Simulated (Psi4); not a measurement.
# Be3O3 ((BeO)3 ring) at BHLYP/def2-SVP

Aim: the vertical ionisation energy of Be3O3 ((BeO)3 ring) at BHLYP/def2-SVP, from 2 runs. 

The calculation is run with Psi4 1.11.

2 further runs of the same task are left out: 2 set aside as unsound or not needed.

## Step 1: The structure to begin with

The species is Be3O3 (6 atoms), meant as a singlet with charge 0. The shape comes from GFN2-xTB, which is rough for such elements, and wasn't checked as a minimum.

Bond lengths: Be1–O2 1.427 Å, O2–Be3 1.427 Å, Be3–O4 1.427 Å, O4–Be5 1.427 Å, Be1–O6 1.427 Å, Be5–O6 1.427 Å. Angles: Be1–O2–Be3 105.8°, O2–Be1–O6 134.2°, O2–Be3–O4 134.2°, Be3–O4–Be5 105.7°, O4–Be5–O6 134.3°, Be1–O6–Be5 105.7°.

## Step 2: Energy and gradient at BHLYP/def2-SVP

File job.inp:

```
memory 1.6 GB

molecule geom {
  Be    -1.301580    -0.162320     0.079800
  O     -0.636430    -1.281570    -0.504670
  Be     0.750950    -0.947660    -0.516510
  O      1.503830     0.188080    -0.092760
  Be     0.550580     1.108890     0.436810
  O     -0.867340     1.094580     0.597320
  symmetry c1
}

set {
  basis def2-SVP
  reference rks
  puream true
  e_convergence 1e-09
  d_convergence 1e-08
  scf_type pk
  dft_radial_points 99
  dft_spherical_points 590
}

e_tot, wfn = gradient('bhhlyp', return_wfn=True)
oeprop(wfn, 'MULLIKEN_CHARGES', 'MAYER_INDICES', 'WIBERG_LOWDIN_INDICES')
print_variables()
```

On the command line:

```sh
$ psi4 job.inp job.out -n 1
```

job.out:

```text
[...]
  Running in c1 symmetry.
[...]
  Nuclear repulsion =  138.932662911041859
[...]
  Multiplicity = 1
[...]
  Nalpha       = 18
  Nbeta        = 18
[...]
    Number of basis functions: 69
[...]
   @RKS iter   1:  -269.23173459230463   -8.26604e-01   1.83170e-02 ADIIS/DIIS
[...]
   @RKS iter  10:  -269.85606345085944   -1.87583e-12   2.04013e-09 DIIS
[...]
    Orbital Energies [Eh]
    ---------------------
    Doubly Occupied:
       1A    -19.632393     2A    -19.632361     3A    -19.632329
       4A     -4.293275     5A     -4.292878     6A     -4.292835
       7A     -1.059621     8A     -1.040513     9A     -1.040377
      10A     -0.485020    11A     -0.477286    12A     -0.473453
      13A     -0.473371    14A     -0.433841    15A     -0.379916
      16A     -0.379659    17A     -0.370181    18A     -0.370097
[...]
  @RKS Final Energy:  -269.85606345085944
   => Energetics <=
    Nuclear Repulsion Energy =            138.9326629110418594
    One-Electron Energy =                -647.1075373453952579
    Two-Electron Energy =                 256.3039579932150218
    DFT Exchange-Correlation Energy =     -17.9851470097210751
    Empirical Dispersion Energy =           0.0000000000000000
    VV10 Nonlocal Energy =                  0.0000000000000000
    Total Energy =                       -269.8560634508594376
[...]
 Multipole Moments:
 ------------------------------------------------------------------------------------
     Multipole            Electronic (a.u.)      Nuclear  (a.u.)        Total (a.u.)
 ------------------------------------------------------------------------------------
 L = 1.  Multiply by 2.5417464519 to convert [e a0] to [Debye]
 Dipole X            :         -0.0003943            0.0000675           -0.0003268
 Dipole Y            :         -0.0054456            0.0013373           -0.0041083
 Dipole Z            :          0.0001819           -0.0001288            0.0000531
 Magnitude           :                                                    0.0041216
[...]
  -Total Gradient:
     Atom            X                  Y                   Z
    ------   -----------------  -----------------  -----------------
       1       -0.000841400923     0.000064213403     0.000132814431
       2        0.015534499273     0.031151817924     0.012216054825
       3        0.000586672265    -0.000642725421    -0.000282531744
       4       -0.036375160806    -0.004690934485     0.002097337921
       5        0.000183247666     0.000642416359     0.000318467407
       6        0.020914247845    -0.026521271995    -0.014480747666
[...]
  Mulliken Charges: (a.u.)
   Center  Symbol    Alpha    Beta     Spin     Total
       1    BE     1.61611  1.61611  0.00000  0.76778
       2     O     4.38391  4.38391  0.00000 -0.76783
       3    BE     1.61609  1.61609  0.00000  0.76783
       4     O     4.38386  4.38386  0.00000 -0.76772
       5    BE     1.61621  1.61621  0.00000  0.76759
       6     O     4.38382  4.38382  0.00000 -0.76765
   Total alpha = 18.00000, Total beta = 18.00000, Total charge = -0.00000
  Mayer Bond Indices:
[...]
```

It took 13 s on 1 thread of AMD EPYC 7R43 (Zen 3), shared host; peak memory 0.82 GiB.

## Step 3: The doublet cation: the energy at UBHLYP/def2-SVP

File calc.py:

```python
import psi4

psi4.set_memory('1600 MB')
psi4.set_num_threads(1)
psi4.set_output_file('output.dat', False)

m = psi4.geometry("""
1 2
Be    -1.301580    -0.162320     0.079800
O     -0.636430    -1.281570    -0.504670
Be     0.750950    -0.947660    -0.516510
O      1.503830     0.188080    -0.092760
Be     0.550580     1.108890     0.436810
O     -0.867340     1.094580     0.597320
units angstrom
symmetry c1
no_reorient
no_com
""")

psi4.set_options({
    'basis': 'def2-SVP',
    'reference': 'uks',
    'puream': True,
    'e_convergence': 1e-09,
    'd_convergence': 1e-08,
    'scf_type': 'pk',
    'dft_radial_points': 99,
    'dft_spherical_points': 590,
    'maxiter': 200,
})

E = psi4.energy("BHHLYP", molecule=m)
print(f'total energy {E:.8f} hartree = {E * 27.211386:.5f} eV')
for k, v in sorted(psi4.core.scalar_variables().items()):
    print(f'{k:45s} {v:18.10f}')
```

On the command line:

```sh
$ python calc.py
```

output.dat:

```text
[...]
  Running in c1 symmetry.
[...]
  Nuclear repulsion =  138.932662911041888
[...]
  Multiplicity = 2
[...]
  Nalpha       = 18
  Nbeta        = 17
[...]
    Number of basis functions: 69
[...]
   @UKS iter   1:  -269.06003720022045   -6.54907e-01   1.42284e-02 DIIS/ADIIS
[...]
   @UKS iter  29:  -269.44780413626353   -1.47224e-11   1.89704e-09 DIIS
[...]
   @S^2 Observed:                7.901631625E-01
[...]
    Orbital Energies [Eh]
    ---------------------
    Alpha Occupied:
       1A    -19.971584     2A    -19.970337     3A    -19.847487
       4A     -4.586659     5A     -4.553474     6A     -4.552952
       7A     -1.395595     8A     -1.383580     9A     -1.263718
      10A     -0.798865    11A     -0.788939    12A     -0.773065
      13A     -0.769278    14A     -0.736002    15A     -0.701716
      16A     -0.688231    17A     -0.609965    18A     -0.598257
    Alpha Virtual:
      19A     -0.227476    20A     -0.184513    21A     -0.174115
      22A     -0.139494    23A     -0.110883    24A     -0.101333
      25A     -0.097273    26A     -0.035473    27A     -0.016728
[...]
  @UKS Final Energy:  -269.44780413626353
   => Energetics <=
    Nuclear Repulsion Energy =            138.9326629110418878
    One-Electron Energy =                -637.0715690170338803
    Two-Electron Energy =                 246.4886721418802153
    DFT Exchange-Correlation Energy =     -17.7975701721517794
    Empirical Dispersion Energy =           0.0000000000000000
    VV10 Nonlocal Energy =                  0.0000000000000000
    Total Energy =                       -269.4478041362635281
[...]
 Multipole Moments:
 ------------------------------------------------------------------------------------
     Multipole            Electronic (a.u.)      Nuclear  (a.u.)        Total (a.u.)
 ------------------------------------------------------------------------------------
 L = 1.  Multiply by 2.5417464519 to convert [e a0] to [Debye]
 Dipole X            :          0.4605012            0.0005291            0.4610303
 Dipole Y            :         -0.6071079            0.0082392           -0.5988686
 Dipole Z            :         -0.3215180           -0.0009071           -0.3224250
 Magnitude           :                                                    0.8216754
[...]
```

On the terminal:

```text
total energy -269.44780414 hartree = -7332.04821 eV
CURRENT ENERGY                                   -269.4478041363
CURRENT REFERENCE ENERGY                         -269.4478041363
DD SOLVATION ENERGY                                 0.0000000000
DFT FUNCTIONAL TOTAL ENERGY                      -269.4478041363
DFT TOTAL ENERGY                                 -269.4478041363
DFT VV10 ENERGY                                     0.0000000000
DFT XC ENERGY                                     -17.7975701722
GRID ELECTRONS ALPHA                               17.9999995472
GRID ELECTRONS BETA                                16.9999995047
GRID ELECTRONS TOTAL                               34.9999990519
NUCLEAR REPULSION ENERGY                          138.9326629110
ONE-ELECTRON ENERGY                              -637.0715690170
PCM POLARIZATION ENERGY                             0.0000000000
PE ENERGY                                           0.0000000000
SCF ITERATION ENERGY                             -269.4478041363
SCF ITERATIONS                                     29.0000000000
SCF TOTAL ENERGY                                 -269.4478041363
TWO-ELECTRON ENERGY                               246.4886721419
XC GRID RADIAL POINTS                              99.0000000000
XC GRID SPHERICAL POINTS                          590.0000000000
XC GRID TOTAL POINTS                           330816.0000000000
```

It took 38 s on 1 thread of AMD EPYC 7R43 (Zen 3), shared host; peak memory 0.82 GiB.

## Step 4: Summary of results

At BHLYP/def2-SVP:

| quantity | value |
| --- | --- |
| singlet Be3O3: total energy | -269.85606 Eh |
| singlet Be3O3: dipole moment | 0.01 D |
| singlet Be3O3: HOMO energy | -10.07 eV |
| singlet Be3O3: LUMO energy | -0.65 eV |
| singlet Be3O3: HOMO–LUMO gap | 9.42 eV |
| singlet Be3O3: largest force on an atom | 1.897 eV/Å |
| doublet cation: total energy | -269.44780 Eh |
| doublet cation: HOMO energy (highest over α and β) | -15.62 eV |
| doublet cation: LUMO energy (lowest over α and β) | -12.25 eV |
| doublet cation: ⟨S²⟩ | 0.790 |
| vertical ionisation energy (to the doublet cation) | 11.109 eV |

What this shows: Removing an electron at fixed nuclei costs 11.11 eV (256 kcal/mol). The largest force (singlet Be3O3) is 1.90 eV/Å: the shape isn't a stationary point for this species at this level. −ε(HOMO) before ionisation, 10.07 eV, is 1.04 eV below this ionisation energy. Mulliken charges (singlet Be3O3) run from -0.77 on O2 to +0.77 on Be3; they depend strongly on the basis.
